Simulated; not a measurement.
# LiHPd: one candidate structure

Aim: relax LiHPd from this start, YSeF type (Pnma, No. 62), and see where it ends.

Program: an electronic-structure code. Level of theory: DFT PBE, scalar-relativistic, plane waves, PAW. These are calculated values, not measurements.

## (1) The system as given

It takes space group Pnma (No. 62, orthorhombic). The conventional cell has a = 7.717 Å, b = 3.177 Å, c = 4.916 Å, α = 90.00°, β = 90.00°, γ = 90.00°. Li (site symmetry m) has 4 H at 2.20 to 2.27 Å and 1 Pd at 2.38 Å as nearest neighbours. Around H (site symmetry m) lie 3 Pd at 1.76 to 1.83 Å and 4 Li at 2.20 to 2.27 Å. Around Pd (site symmetry m) lie 3 H at 1.76 to 1.83 Å and 2 Pd at 1.91 Å.

Coordinates:

```cif
data_structure
_symmetry_space_group_name_H-M 'Pnma'
_symmetry_Int_Tables_number 62
_cell_length_a 7.7171
_cell_length_b 3.1765
_cell_length_c 4.9158
_cell_angle_alpha 90.000
_cell_angle_beta 90.000
_cell_angle_gamma 90.000
_cell_volume 120.50
loop_
_atom_site_label
_atom_site_type_symbol
_atom_site_symmetry_multiplicity
_atom_site_Wyckoff_symbol
_atom_site_fract_x
_atom_site_fract_y
_atom_site_fract_z
_atom_site_occupancy
Li1 Li 4 c 0.66470 0.25000 0.46720 1
H1 H 4 c 0.92160 0.25000 0.26680 1
Pd1 Pd 4 c 0.96900 0.75000 0.40400 1
```

## (2) Quick check of gap, pressure and forces

Input file input.yaml:

```yaml
crystal:
  lattice:
    - [7.7170641509, 0.0, 0.0]
    - [0.0, 3.1765155101, 0.0]
    - [0.0, 0.0, 4.9158134634]
  atoms:
    - { symbol: Li, position: [0.6647, 0.25, 0.4672] }
    - { symbol: Li, position: [0.3353, 0.75, 0.5328] }
    - { symbol: Li, position: [0.1647, 0.25, 0.0328] }
    - { symbol: Li, position: [0.8353, 0.75, 0.9672] }
    - { symbol: H, position: [0.9216, 0.25, 0.2668] }
    - { symbol: H, position: [0.0784, 0.75, 0.7332] }
    - { symbol: H, position: [0.4216, 0.25, 0.2332] }
    - { symbol: H, position: [0.5784, 0.75, 0.7668] }
    - { symbol: Pd, position: [0.969, 0.75, 0.404] }
    - { symbol: Pd, position: [0.031, 0.25, 0.596] }
    - { symbol: Pd, position: [0.469, 0.75, 0.096] }
    - { symbol: Pd, position: [0.531, 0.25, 0.904] }
basis:
  ecutwfc: 420
kpoints:
  mp_grid: { grid: [4, 6, 4] }
hamiltonian:
  xc: pbe
scf:
  occupations: { method: gaussian, width: 0.1 }
  lower_state_search: "off"
output:
  forces: true
  stress: true
  eigenvalues: true
```

Started as:

```console
dft run input.yaml --threads 1 --pin off --max-ram 2560MiB --backend cpu --events-out ev --progress --plain --runs-dir out
```

Output, shortened:

```text
[...]
SCF converged after 7 iterations
Free energy (F): -28756.862027 eV
[...]
E sigma→0 (E₀):  -28756.849645 eV
Entropy (-TS):   -0.024765 eV (-2.064 meV/atom)
Fermi energy:    11.487218 eV
[...]
--- Forces (eV/Å), atoms counted from 1 ---
  atom   1  Li     0.22605670     0.00000000    -0.51686581
  atom   2  Li    -0.22605670    -0.00000000     0.51686581
  atom   3  Li     0.22605670    -0.00000000     0.51686581
  atom   4  Li    -0.22605670     0.00000000    -0.51686581
  atom   5  H     -0.99355922    -0.00000000    -1.91067528
  atom   6  H      0.99355922     0.00000000     1.91067528
  atom   7  H     -0.99355922     0.00000000     1.91067528
  atom   8  H      0.99355922    -0.00000000    -1.91067528
[...]
--- Stress (GPa, compression-positive) ---
       19.287107       0.000000      -0.000000
        0.000000     176.197681      -0.000000
       -0.000000      -0.000000      74.543509
  P = ⅓ Tr σ = 90.0094 GPa (900.094 kbar)
--- Band table (eV; the first three rows and the last of 36) ---
[...]
```

It took 15 s on 1 thread of Arm Neoverse V1, shared host; peak memory 0.46 GiB.

Read-out: pressure 90.0 GPa, largest force 23.91 eV/Å, gap on this mesh none (metal). With stress or forces this large, a rough relaxation on a coarse mesh goes ahead of the careful one.

## (3) A loose first relaxation

Edit input.yaml of step 2 so:

```diff
@@ -21,3 +21,3 @@
 kpoints:
-  mp_grid: { grid: [4, 6, 4] }
+  mp_grid: { grid: [2, 6, 4] }
 hamiltonian:
@@ -31 +31,6 @@
   eigenvalues: true
+relax:
+  adjacent_minimum: "off"
+  f_tol: 0.04
+  max_steps: 70
+  cell: { stress_tol: 0.4 }
```

Started as:

```console
dft run input.yaml --threads 1 --pin off --max-ram 2560MiB --backend cpu --events-out ev --progress --plain --runs-dir out
```

Output:

```text
Warning: RAYON_NUM_THREADS=1 ignored (pool sized by the plan → 1); use --threads N
Engine: dft, aarch64-unknown-linux-gnu
Pseudopotentials: kind: paw
Pseudopotential: Li, paw, valence charge 3, recommended cutoff 420 eV (normal), Li.paw
Pseudopotential: H, paw, valence charge 1, recommended cutoff 420 eV (normal), H.paw
Pseudopotential: Pd, paw, valence charge 18, recommended cutoff 420 eV (normal), Pd.paw
Functional definition: PBE
  parameter kappa = 0.804
  parameter beta = 0.06672455060314922
  exchange = pbe_x(kappa = kappa, mu = beta*pi^2/3)
  correlation = pbe_c(beta = beta)
Crystal: 12 atoms, lattice volume = 120.503 Å³
Basis set: ecut = 420 eV, 2355 PW (Γ), exchange–correlation on 108×48×72 points (8 copies of the dense FFT grid, shifted against one another)
Bands: 56, of which v1, the nominal top of the filled ones, is band 44 counted from 1 (43 counted from 0)
Symmetry: 8 space group operations
Space group: Pnma (ITA 62), of the structure as read, at distance tolerance 4.9e-5 Å
k-points: 24 of 48
Non-local potential: Li, projectors of the file, l = 0: 3, l = 1: 2, l = 2: 1
Non-local potential: H, projectors of the file, l = 0: 2, l = 1: 1
Non-local potential: Pd, projectors of the file, l = 0: 2, l = 1: 2, l = 2: 2, l = 3: 1
PAW form: soft (Blöchl's): semilocal exchange-correlation on the pseudo side does not see the compensation charge
PAW one-centre angular grid: Li, 110 points (default); XC on 64 Gauss nodes
PAW one-centre angular grid: H, 110 points (default); XC on 64 Gauss nodes
PAW one-centre angular grid: Pd, 590 points (default); XC on 64 Gauss nodes
Initial density: superposition of atomic densities (neutral atoms: chi_scale 0, normalization atom), corrected by the library's trained network
Initial wavefunctions: pseudopotential atomic-orbital guess
Functional: x = pbe(κ = 0.804, μ = 0.2195149727645171), c = pbe(β = 0.06672455060314922)
SCF iter   1: F=—  HF=-28756.860138 eV  |F-HF|=—  |Δ(HF+E_count)|=         —  Δρ=1.30e-2  dr2=8.56e-2  ethr=1.77e-3  ⟨swp⟩=6.1  Hψ=5260  notcnv=0  defer=40
preconditioner: auto → Resta (q_TF=auto, 2.589 Å⁻¹)  ε∞=6.7  [insulator: Δε(μ)=0.195 eV  Ē_g=9.836 eV  σ=0.100 eV  W_gap=0.60  n_scr=40 (ndim 8)  ℏωp=23.4 eV  f_vac=0.000  D(μ)=4.69/eV (n_scr^D=40)  ε∞_Penn≈6.7]
SCF iter   2: F=—  HF=-28756.848001 eV  |F-HF|=—  |Δ(HF+E_count)|=   1.21e-2  Δρ=6.51e-3  dr2=2.08e-2  ethr=9.73e-5  ⟨swp⟩=1.0  Hψ=1560  notcnv=0  defer=51
SCF iter   3: F=—  HF=-28756.846175 eV  |F-HF|=—  |Δ(HF+E_count)|=   1.83e-3  Δρ=1.03e-3  dr2=1.46e-3  ethr=2.36e-5  ⟨swp⟩=2.5  Hψ=1881  notcnv=0  defer=51
SCF iter   4: F=—  HF=-28756.846273 eV  |F-HF|=—  |Δ(HF+E_count)|=   9.76e-5  Δρ=3.38e-4  dr2=1.61e-4  ethr=1.66e-6  ⟨swp⟩=2.8  Hψ=1765  notcnv=0  defer=51
SCF iter   5: F=—  HF=-28756.846326 eV  |F-HF|=—  |Δ(HF+E_count)|=   5.28e-5  Δρ=5.65e-5  dr2=4.26e-6  ethr=1.83e-7  ⟨swp⟩=2.2  Hψ=1685  notcnv=0  defer=51
SCF iter   6: F=—  HF=-28756.846393 eV  |F-HF|=—  |Δ(HF+E_count)|=   6.69e-5  Δρ=1.37e-5  dr2=1.70e-7  ethr=4.84e-9  ⟨swp⟩=2.0  Hψ=1858  notcnv=0  defer=51
SCF iter   7: F=-28756.846393 eV  HF=-28756.846393 eV  |F-HF|=7.28e-12  |Δ(HF+E_count)|=   1.13e-7  Δρ=2.97e-6  dr2=7.29e-9  ethr=1.14e-10  ⟨swp⟩=9.9  Hψ=5933  notcnv=0
SCF 1 converged in 7 iterations: F = -28756.846393 eV  dr2 = 7.29e-9
relax step   1: F+E_penalty+E_count = -28756.84639292 eV  Δ(F+E_penalty+E_count) = +0.000e0 eV  max|allowed force component| = 2.133e1 eV/Å  Δτ_max = 0.0000 Å  P = +90.135 GPa  Ω = 120.503 Å³  (7 SCF iters, dr2 threshold 1.00e-7 eV, accepted)
[... from here on, the SCF cycles and remarks between the steps are left out ...]
relax step   2: F+E_penalty+E_count = -28771.43329890 eV  Δ(F+E_penalty+E_count) = -1.459e1 eV  max|allowed force component| = 7.064e0 eV/Å  Δτ_max = 0.1604 Å  P = +31.556 GPa  Ω = 129.402 Å³  energy of the carried Pulay correction = -1.018e-2 eV  (7 SCF iters, dr2 threshold 1.20e-6 eV, accepted)
relax step   3: F+E_penalty+E_count = -28774.96389777 eV  Δ(F+E_penalty+E_count) = -3.531e0 eV  max|allowed force component| = 3.004e0 eV/Å  Δτ_max = 0.0987 Å  P = +14.318 GPa  Ω = 135.108 Å³  energy of the carried Pulay correction = -1.633e-2 eV  (7 SCF iters, dr2 threshold 1.20e-6 eV, accepted)
relax step   4: F+E_penalty+E_count = -28776.63178075 eV  Δ(F+E_penalty+E_count) = -1.668e0 eV  max|allowed force component| = 7.264e-1 eV/Å  Δτ_max = 0.1123 Å  P = +5.105 GPa  Ω = 138.007 Å³  energy of the carried Pulay correction = -1.935e-2 eV  (7 SCF iters, dr2 threshold 1.20e-6 eV, accepted)
relax step   5: F+E_penalty+E_count = -28777.19030513 eV  Δ(F+E_penalty+E_count) = -5.585e-1 eV  max|allowed force component| = 2.495e-1 eV/Å  Δτ_max = 0.1578 Å  P = +1.562 GPa  Ω = 138.634 Å³  energy of the carried Pulay correction = -2.000e-2 eV  (8 SCF iters, dr2 threshold 1.20e-6 eV, accepted)
relax step   6: F+E_penalty+E_count = -28777.25300076 eV  Δ(F+E_penalty+E_count) = -6.270e-2 eV  max|allowed force component| = 1.444e-1 eV/Å  Δτ_max = 0.0750 Å  P = -0.420 GPa  Ω = 139.023 Å³  energy of the carried Pulay correction = -2.040e-2 eV  (6 SCF iters, dr2 threshold 1.20e-6 eV, accepted)
relax step   7: F+E_penalty+E_count = -28777.27205446 eV  Δ(F+E_penalty+E_count) = -1.905e-2 eV  max|allowed force component| = 5.457e-2 eV/Å  Δτ_max = 0.0338 Å  P = -0.443 GPa  Ω = 138.371 Å³  energy of the carried Pulay correction = -1.973e-2 eV  (6 SCF iters, dr2 threshold 1.20e-6 eV, accepted)
relax step   8: F+E_penalty+E_count = -28777.30664940 eV  Δ(F+E_penalty+E_count) = -3.459e-2 eV  max|allowed force component| = 8.363e-2 eV/Å  Δτ_max = 0.0743 Å  P = -0.329 GPa  Ω = 136.846 Å³  energy of the carried Pulay correction = -1.815e-2 eV  (7 SCF iters, dr2 threshold 1.20e-6 eV, accepted)
relax step   9: F+E_penalty+E_count = -28777.33563261 eV  Δ(F+E_penalty+E_count) = -2.898e-2 eV  max|allowed force component| = 1.511e-1 eV/Å  Δτ_max = 0.1401 Å  P = -0.563 GPa  Ω = 134.136 Å³  energy of the carried Pulay correction = -1.530e-2 eV  (7 SCF iters, dr2 threshold 1.20e-6 eV, accepted)
relax step  10: F+E_penalty+E_count = -28777.35985612 eV  Δ(F+E_penalty+E_count) = -2.422e-2 eV  max|allowed force component| = 5.629e-2 eV/Å  Δτ_max = 0.0718 Å  P = -0.084 GPa  Ω = 132.753 Å³  energy of the carried Pulay correction = -1.382e-2 eV  (6 SCF iters, dr2 threshold 1.20e-6 eV, accepted)
relax step  11: F+E_penalty+E_count = -28777.48033906 eV  Δ(F+E_penalty+E_count) = -1.205e-1 eV  max|allowed force component| = 2.507e-1 eV/Å  Δτ_max = 0.0960 Å  P = +0.133 GPa  Ω = 130.114 Å³  energy of the carried Pulay correction = -1.096e-2 eV  (7 SCF iters, dr2 threshold 1.20e-6 eV, accepted)
relax step  12: F+E_penalty+E_count = -28777.65964691 eV  Δ(F+E_penalty+E_count) = -1.793e-1 eV  max|allowed force component| = 8.620e-2 eV/Å  Δτ_max = 0.0913 Å  P = +0.629 GPa  Ω = 127.555 Å³  energy of the carried Pulay correction = -8.124e-3 eV  (7 SCF iters, dr2 threshold 1.20e-6 eV, accepted)
relax step  13: F+E_penalty+E_count = -28777.64335299 eV  Δ(F+E_penalty+E_count) = +1.629e-2 eV  max|allowed force component| = 3.986e-1 eV/Å  Δτ_max = 0.1137 Å  P = +0.979 GPa  Ω = 127.152 Å³  energy of the carried Pulay correction = -7.672e-3 eV  (6 SCF iters, dr2 threshold 1.20e-6 eV, rejected (line search))
relax step  14: F+E_penalty+E_count = -28777.69936454 eV  Δ(F+E_penalty+E_count) = -3.972e-2 eV  max|allowed force component| = 1.487e-1 eV/Å  Δτ_max = 0.0375 Å  P = -1.128 GPa  Ω = 129.304 Å³  energy of the carried Pulay correction = -1.007e-2 eV  (9 SCF iters, accepted)
relax step  15: F+E_penalty+E_count = -28777.72807869 eV  Δ(F+E_penalty+E_count) = -2.871e-2 eV  max|allowed force component| = 1.210e-1 eV/Å  Δτ_max = 0.0823 Å  P = +0.640 GPa  Ω = 127.666 Å³  energy of the carried Pulay correction = -8.248e-3 eV  (6 SCF iters, dr2 threshold 1.20e-6 eV, accepted)
relax step  16: F+E_penalty+E_count = -28777.73050584 eV  Δ(F+E_penalty+E_count) = -2.427e-3 eV  max|allowed force component| = 9.700e-2 eV/Å  Δτ_max = 0.0497 Å  P = +0.151 GPa  Ω = 127.894 Å³  energy of the carried Pulay correction = -8.503e-3 eV  (6 SCF iters, dr2 threshold 1.20e-6 eV, accepted)
relax step  17: F+E_penalty+E_count = -28777.73708929 eV  Δ(F+E_penalty+E_count) = -6.583e-3 eV  max|allowed force component| = 9.279e-3 eV/Å  Δτ_max = 0.0230 Å  P = +0.029 GPa  Ω = 128.319 Å³  energy of the carried Pulay correction = -8.976e-3 eV  (6 SCF iters, dr2 threshold 6.60e-7 eV, accepted)
relax step  18: F+E_penalty+E_count = -28777.74819404 eV  Δ(F+E_penalty+E_count) = -1.110e-2 eV  max|allowed force component| = 9.290e-3 eV/Å  Δτ_max = 0.0000 Å  P = +0.081 GPa  Ω = 128.319 Å³  stress off target by 3.32e-1 GPa  SCF on the basis re-selected at this cell (its energy is not comparable with the rows above)  (6 SCF iters)
basis re-selected at this cell: Δ(F+E_penalty+E_count) = -1.110e-2 eV, ΔP = +0.052 GPa vs the last step (what re-selecting the basis moved, of the pressure what is left beyond the Pulay correction that the steps carried, after the strain that the cell walked since its last selection, with what the two solves' SCF thresholds leave and, on support functions, any second-order correction that the steps lacked; it is no measure of the basis error at this ecutwfc). The dense FFT grid was sized anew with the basis: this SCF ran on 60×24×36 points, the steps before it on 54×24×36, so part of this shift can come from that change (see relax.cell in the input reference). This SCF's stress stands 3.32e-1 GPa from its target on what of the cell is left free (relax.cell.stress_tol is 4.00e-1 GPa) and its largest allowed force component is 9.29e-3 eV/Å (relax.f_tol is 4.00e-2 eV/Å): within both
SCF converged after 6 iterations
Free energy (F): -28777.748194 eV
Harris-Foulkes:  -28777.748194 eV  (|F-HF|=0.00e0)
Internal energy: -28777.741631 eV  (E = F + TS)
E sigma→0 (E₀):  -28777.744913 eV
Entropy (-TS):   -0.006563 eV (-0.547 meV/atom)
Fermi energy:    10.632321 eV
--- Per-component energies (eV) ---
  E_band       = -1481.875291
  E_kinetic    = 2200.772479
  E_local      = -11475.457891  (includes V_loc(G=0)·N_el)
  E_nonlocal   = 740.635259
  E_hartree    = 4688.310691
  E_xc         = -755.555676
  E_vxc        = -951.014603  (∫ρ·V_xc dr)
  E_paw        = -15088.392425  (= ΣΔE_a)
  E_vpaw       = -1373.428439  (= ΣTr[D̂ρ^β])
  E_aug_tail   = -0.003414  (compensation charges beyond the density's cutoff)
  E_ewald      = -9088.050654
  E_smearing   = -0.006563  (= −TS)
  E_closure    = -0.000000  (closes the sum)
  Σ components = -28777.748194   (vs F -28777.748194, Δ=0.00e0)
--- Forces (eV/Å), atoms counted from 1 ---
  atom   1  Li     0.00462295     0.00000000    -0.00928998
  atom   2  Li    -0.00462295    -0.00000000     0.00928998
  atom   3  Li     0.00462295    -0.00000000     0.00928998
  atom   4  Li    -0.00462295     0.00000000    -0.00928998
  atom   5  H      0.00884905    -0.00000000     0.00088434
  atom   6  H     -0.00884905     0.00000000    -0.00088434
  atom   7  H      0.00884905     0.00000000    -0.00088434
  atom   8  H     -0.00884905    -0.00000000     0.00088434
  atom   9  Pd     0.00495075     0.00000000    -0.00790322
  atom  10  Pd    -0.00495075    -0.00000000     0.00790322
  atom  11  Pd     0.00495075    -0.00000000     0.00790322
  atom  12  Pd    -0.00495075     0.00000000    -0.00790322
  max |Σ_I F_I| component: 2.60e-18 eV/Å
--- Stress (GPa, compression-positive) ---
        0.332212       0.000000      -0.000000
        0.000000      -0.096843      -0.000000
       -0.000000      -0.000000       0.007628
  P = ⅓ Tr σ = 0.0810 GPa (0.810 kbar)
--- Band table (eV; the first three rows and the last of 24) ---
  k-point 0: bands = ["-73.9214", "-73.9214", "-73.9018", "-73.9018", "-39.7348", "-39.7345", "-39.6846", "-39.6846", "-39.6518", "-39.6497", "-39.6261", "-39.6261", "-39.6257", "-39.6248", "-39.5516", "-39.5516", "-35.3743", "-35.3721", "-35.3509", "-35.3502", "1.8944", "2.1278", "3.7394", "3.8033", "6.3745", "6.4708", "6.5743", "7.0674", "7.0831", "7.6174", "7.6873", "7.7062", "7.7930", "7.8325", "7.9426", "8.0828", "8.4511", "8.5291", "8.5863", "8.6944", "8.7213", "9.2943", "9.5632", "9.5635", "9.8416", "10.2712", "12.8609", "12.9292", "14.0800", "16.2417", "16.3012", "16.8078", "17.7234", "18.0831", "18.2781", "18.7414"]
[... 3 lines left out ...]
--- Relaxed structure (17 steps of the walk, 16 accepted, 1 SCFs on fresh bases) ---
  F+E_penalty+E_count = -28777.74819404 eV   max|allowed force component| = 9.290e-3 eV/Å   (the final SCF, on the basis selected at the relaxed cell)
  cell:  # Å, volume = 128.3188 Å³
    - [8.503388652601492, 1.5722320955743588e-32, -4.206596071846005e-17]
    - [6.223973213637414e-33, 3.081140035235581, -6.1929176977939175e-34]
    - [-2.6796254638695057e-17, -9.58384371168554e-34, 4.897638722923344]
  atoms:
    - { symbol: Li, position: [0.7394377617513194, 0.25000000000000006, 0.39429348497347383] }
    - { symbol: Li, position: [0.26056223824868047, 0.7500000000000002, 0.6057065150265264] }
    - { symbol: Li, position: [0.23943776175131945, 0.25000000000000006, 0.10570651502652641] }
    - { symbol: Li, position: [0.7605622382486807, 0.7500000000000002, 0.8942934849734738] }
    - { symbol: H, position: [0.9192368705920251, 0.25000000000000006, 0.10618776448645079] }
    - { symbol: H, position: [0.08076312940797506, 0.7500000000000002, 0.8938122355135493] }
    - { symbol: H, position: [0.419236870592025, 0.25000000000000006, 0.3938122355135493] }
    - { symbol: H, position: [0.5807631294079751, 0.7500000000000002, 0.606187764486451] }
    - { symbol: Pd, position: [0.9890979644709353, 0.7500000000000002, 0.260704826627465] }
    - { symbol: Pd, position: [0.010902035529064533, 0.25000000000000006, 0.7392951733725353] }
    - { symbol: Pd, position: [0.4890979644709355, 0.7500000000000002, 0.2392951733725351] }
    - { symbol: Pd, position: [0.5109020355290647, 0.25000000000000006, 0.7607048266274655] }
```

It took 3.5 min on 1 thread of Arm Neoverse V1, shared host; peak memory 0.44 GiB.

Step by step:

| step | E - E(step 1) (eV/cell) | largest force component (eV/Å) | pressure (GPa) | volume (Å³) |
| --- | --- | --- | --- | --- |
| 1 | 0.0000 | 21.3274 | 90.14 | 120.50 |
| 2 | -14.5869 | 7.0642 | 31.56 | 129.40 |
| 3 | -18.1175 | 3.0037 | 14.32 | 135.11 |
| 4 | -19.7854 | 0.7264 | 5.11 | 138.01 |
| 5 | -20.3439 | 0.2495 | 1.56 | 138.63 |
| 6 | -20.4066 | 0.1444 | -0.42 | 139.02 |
| 7 | -20.4257 | 0.0546 | -0.44 | 138.37 |
| 8 | -20.4603 | 0.0836 | -0.33 | 136.85 |
| 9 | -20.4892 | 0.1511 | -0.56 | 134.14 |
| 10 | -20.5135 | 0.0563 | -0.08 | 132.75 |
| 11 | -20.6339 | 0.2507 | 0.13 | 130.11 |
| 12 | -20.8133 | 0.0862 | 0.63 | 127.56 |
| 13 | -20.7970 | 0.3986 | 0.98 | 127.15 |
| 14 | -20.8530 | 0.1487 | -1.13 | 129.30 |
| 15 | -20.8817 | 0.1210 | 0.64 | 127.67 |
| 16 | -20.8841 | 0.0970 | 0.15 | 127.89 |
| 17 | -20.8907 | 0.0093 | 0.03 | 128.32 |
| 18 | -20.9018 | 0.0093 | 0.08 | 128.32 |

Step 1 is the start. Step 18 repeats the geometry before it on a plane-wave basis chosen anew for that cell, so its energy need not be comparable with the rows above. Step 13 was tried and not accepted.

|  | before | after | change |
| --- | --- | --- | --- |
| a (Å) | 7.717 | 8.503 | +10.2 % |
| b (Å) | 3.177 | 3.081 | -3.0 % |
| c (Å) | 4.916 | 4.898 | -0.4 % |
| volume (Å³/atom) | 10.04 | 10.69 | +6.5 % |
| shortest distance (Å) | 1.764 | 1.816 | +3.0 % |
| space group (0.01 Å) | Pnma | Pnma | same |

The run keeps the 8 symmetry operations of the start, so it could not have lowered the symmetry.

(Continued in part 2 of 3.)
